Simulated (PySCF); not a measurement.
# CaCl (calcium monochloride) at 6 levels

Wanted: a comparison of 6 runs (UB2PLYP/STO-6G, UM06-2X/STO-6G, UPBE/STO-6G, UMP2/STO-6G, UCISD/STO-6G, UCCSD(T)/STO-6G) of CaCl (calcium monochloride). 

Program for the calculation: PySCF 2.14.0.

14 further runs of the same task are left out: 14 set aside as unsound or not needed.

## (1) Starting point

The species is CaCl (2 atoms), meant as a doublet with charge 0. SMILES: `[Cl][Ca]`. The Cl1–Ca2 distance was set to 3.547 Å, away from the relaxed value.

Bond lengths: Cl1–Ca2 3.547 Å.

## (2) The energy at UB2PLYP/STO-6G (run 1)

File calc.py:

```python
from pyscf import gto, dft, mp

molecule = gto.M(
    atom='Cl 0.000000 0.000000 -1.182220; Ca 0.000000 0.000000 2.364380',
    basis='sto-6g',
    max_memory=1860,
    verbose=3,
    charge=0,
    spin=1,
)

ks = dft.UKS(molecule, xc='0.53*HF + 0.47*B88, 0.73*LYP')
ks.grids.level = 5
ks.conv_tol = 1e-10
ks.kernel()
if not ks.converged:
    ks = ks.newton().run(ks.mo_coeff, ks.mo_occ)

pt = mp.MP2(ks, frozen=10).run()
e_tot = ks.e_tot + 0.27 * pt.e_corr
print('PT2 part  %.8f' % (0.27 * pt.e_corr))
print(f'total energy: {e_tot:.8f} hartree')
```

On the command line:

```sh
OMP_NUM_THREADS=1 python calc.py
```

Standard output:

```text
WARN: HOMO -0.0177000323896203 >= LUMO -0.0177000323896149

converged SCF energy = -1133.56738489518  <S^2> = 0.79182732  2S+1 = 2.0413989
E(UMP2) = -1133.58837895284  E_corr = -0.0209940576609199
E(SCS-UMP2) = -1133.59046675063  E_corr = -0.0230818554504494
PT2 part  -0.00566840
total energy: -1133.57305329 hartree
```

Wall time 3.3 s (1 thread of Arm Neoverse V2, shared host); peak memory 0.19 GiB.

## (3) The energy at UM06-2X/STO-6G (run 2)

File input.py:

```python
from pyscf import gto, dft

mol = gto.Mole()
mol.atom = '''
Cl     0.000000     0.000000    -2.234072
Ca     0.000000     0.000000     4.468031
'''
mol.basis = 'sto-6g'
mol.spin = 1
mol.unit = 'bohr'
mol.max_memory = 1860
mol.verbose = 4
mol.build()

mf = dft.UKS(mol, xc='m06-2x')
mf.conv_tol = 1e-10
mf.grids.level = 5
mf.kernel()
if not mf.converged:
    mf = mf.newton().run(mf.mo_coeff, mf.mo_occ)

e_tot = mf.e_tot
print('E = %.10f Eh' % e_tot)
```

On the command line:

```sh
OMP_NUM_THREADS=1 python input.py
```

Standard output:

```text
PySCF version 2.14.0

[INPUT] num. atoms = 2
[INPUT] num. electrons = 37
[INPUT] charge = 0
[INPUT] spin (= nelec alpha-beta = 2S) = 1
[INPUT] symmetry False subgroup None
[INPUT] Mole.unit = bohr
[INPUT] Symbol           X                Y                Z      unit          X                Y                Z       unit  Magmom
[INPUT]  1 Cl     0.000000000000   0.000000000000  -1.182219989954 AA    0.000000000000   0.000000000000  -2.234072000000 Bohr   0.0
[INPUT]  2 Ca     0.000000000000   0.000000000000   2.364380182884 AA    0.000000000000   0.000000000000   4.468031000000 Bohr   0.0

nuclear repulsion = 50.73034538562
number of shells = 12
number of NR pGTOs = 132
number of NR cGTOs = 22
basis = sto-6g
ecp = {}

[... 38 lines left out ...]
WARN: beta  nocc = 18  HOMO -0.0653953145192202 >= LUMO -0.0653953145192194
[... 1 line left out ...]
WARN: HOMO -0.0244722183062273 >= LUMO -0.0653953145192194
[... 24 lines left out ...]
WARN: beta  nocc = 18  HOMO -0.126511122193767 >= LUMO -0.126353826366285
[... 1 line left out ...]
WARN: HOMO -0.126511122193767 >= LUMO -0.126353826366285
[... 5 lines left out ...]
WARN: HOMO -0.119523727465534 >= LUMO -0.119435262016335
[... 51 lines left out ...]
converged SCF energy = -1133.88308105858  <S^2> = 0.77973443  2S+1 = 2.0295166
E = -1133.8830810586 Eh
```

It took 14 s on 1 thread of Arm Neoverse V2, shared host; peak memory 0.2 GiB.

Runs 3 to 5 aren't shown in full; the table further down has their settings and results.

## (4) The energy at UCCSD(T)/STO-6G (run 6)

File calc.py:

```python
from pyscf import gto, scf, cc

system = gto.M(
    atom='''
Cl       0.000000       0.000000      -1.182220
Ca       0.000000       0.000000       2.364380
''',
    verbose=3,
    basis='sto-6g',
    charge=0,
    max_memory=1860,
    spin=1,
)

myscf = scf.UHF(system)
myscf.conv_tol = 1e-10
myscf.kernel()
if not myscf.converged:
    myscf = myscf.newton().run(myscf.mo_coeff, myscf.mo_occ)

mycc = cc.CCSD(myscf, frozen=10)
mycc.kernel()
e_t = mycc.ccsd_t()
e_tot = mycc.e_tot + e_t
print('E = %.10f Eh' % e_tot)
```

On the command line:

```sh
OMP_NUM_THREADS=1 python calc.py
```

Standard output:

```text
converged SCF energy = -1132.54715601128  <S^2> = 0.85967591  2S+1 = 2.1068231
E(UCCSD) = -1132.571681569035  E_corr = -0.02452555775027861
UCCSD(T) correction = -0.000533857771660383
E = -1132.5722154268 Eh
```

It took 0.84 s on 1 thread of Arm Neoverse V2, shared host; peak memory 0.1 GiB.

## (5) The series

| run | level | frozen core orbitals | integration grid | energy (Eh) | dipole moment (D) of the reference | HOMO energy (eV) | LUMO energy (eV) | wall time |
| --- | --- | --- | --- | --- | --- | --- | --- | --- |
| 1 | UB2PLYP/STO-6G | 10 | 5 | -1133.573053 | 6.85 | -4.47 | -0.55 | 3.3 s |
| 2 | UM06-2X/STO-6G | – | 5 | -1133.883081 | 7.02 | -4.84 | -1.24 | 14 s |
| 3 | UPBE/STO-6G | – | 5 | -1133.501964 | 6.50 | -2.49 | -2.29 | 4.5 s |
| 4 | UMP2/STO-6G | 10 | – | -1132.559824 | 6.80 | -5.02 | 1.61 | 0.78 s |
| 5 | UCISD/STO-6G | 10 | – | -1132.571596 | 6.80 | -5.02 | 1.61 | 0.76 s |
| 6 | UCCSD(T)/STO-6G | 10 | – | -1132.572215 | 6.80 | -5.02 | 1.61 | 0.84 s |

## (6) Results

```
                                                         quantity           value
                                              run 6: total energy  -1132.57222 Eh
                      run 6: dipole moment (Hartree–Fock density)          6.80 D
run 6: HOMO energy (Hartree–Fock orbitals) (highest over α and β)        -5.02 eV
 run 6: LUMO energy (Hartree–Fock orbitals) (lowest over α and β)         1.61 eV
              run 6: correlation energy (10 core orbitals frozen)       -25.1 mEh
                                            run 6: (T) correction       -0.53 mEh
                         run 6: ⟨S²⟩ of the reference determinant           0.860
                                             run 6: T1 diagnostic           0.030
```

What this shows: Over runs 1, 2, 3 the dipole moment (its size) runs from 6.50 D (UPBE/STO-6G) to 7.02 D (UM06-2X/STO-6G). Totals of different functionals can't be ranked against each other. In runs 1, 2, 3, 4, 5, 6 the basis is minimal, so the values are rough. Spin contamination of the reference: run 4 ⟨S²⟩ = 0.86, run 5 ⟨S²⟩ = 0.86, run 6 ⟨S²⟩ = 0.86. All runs together took 25 s, the longest 14 s.
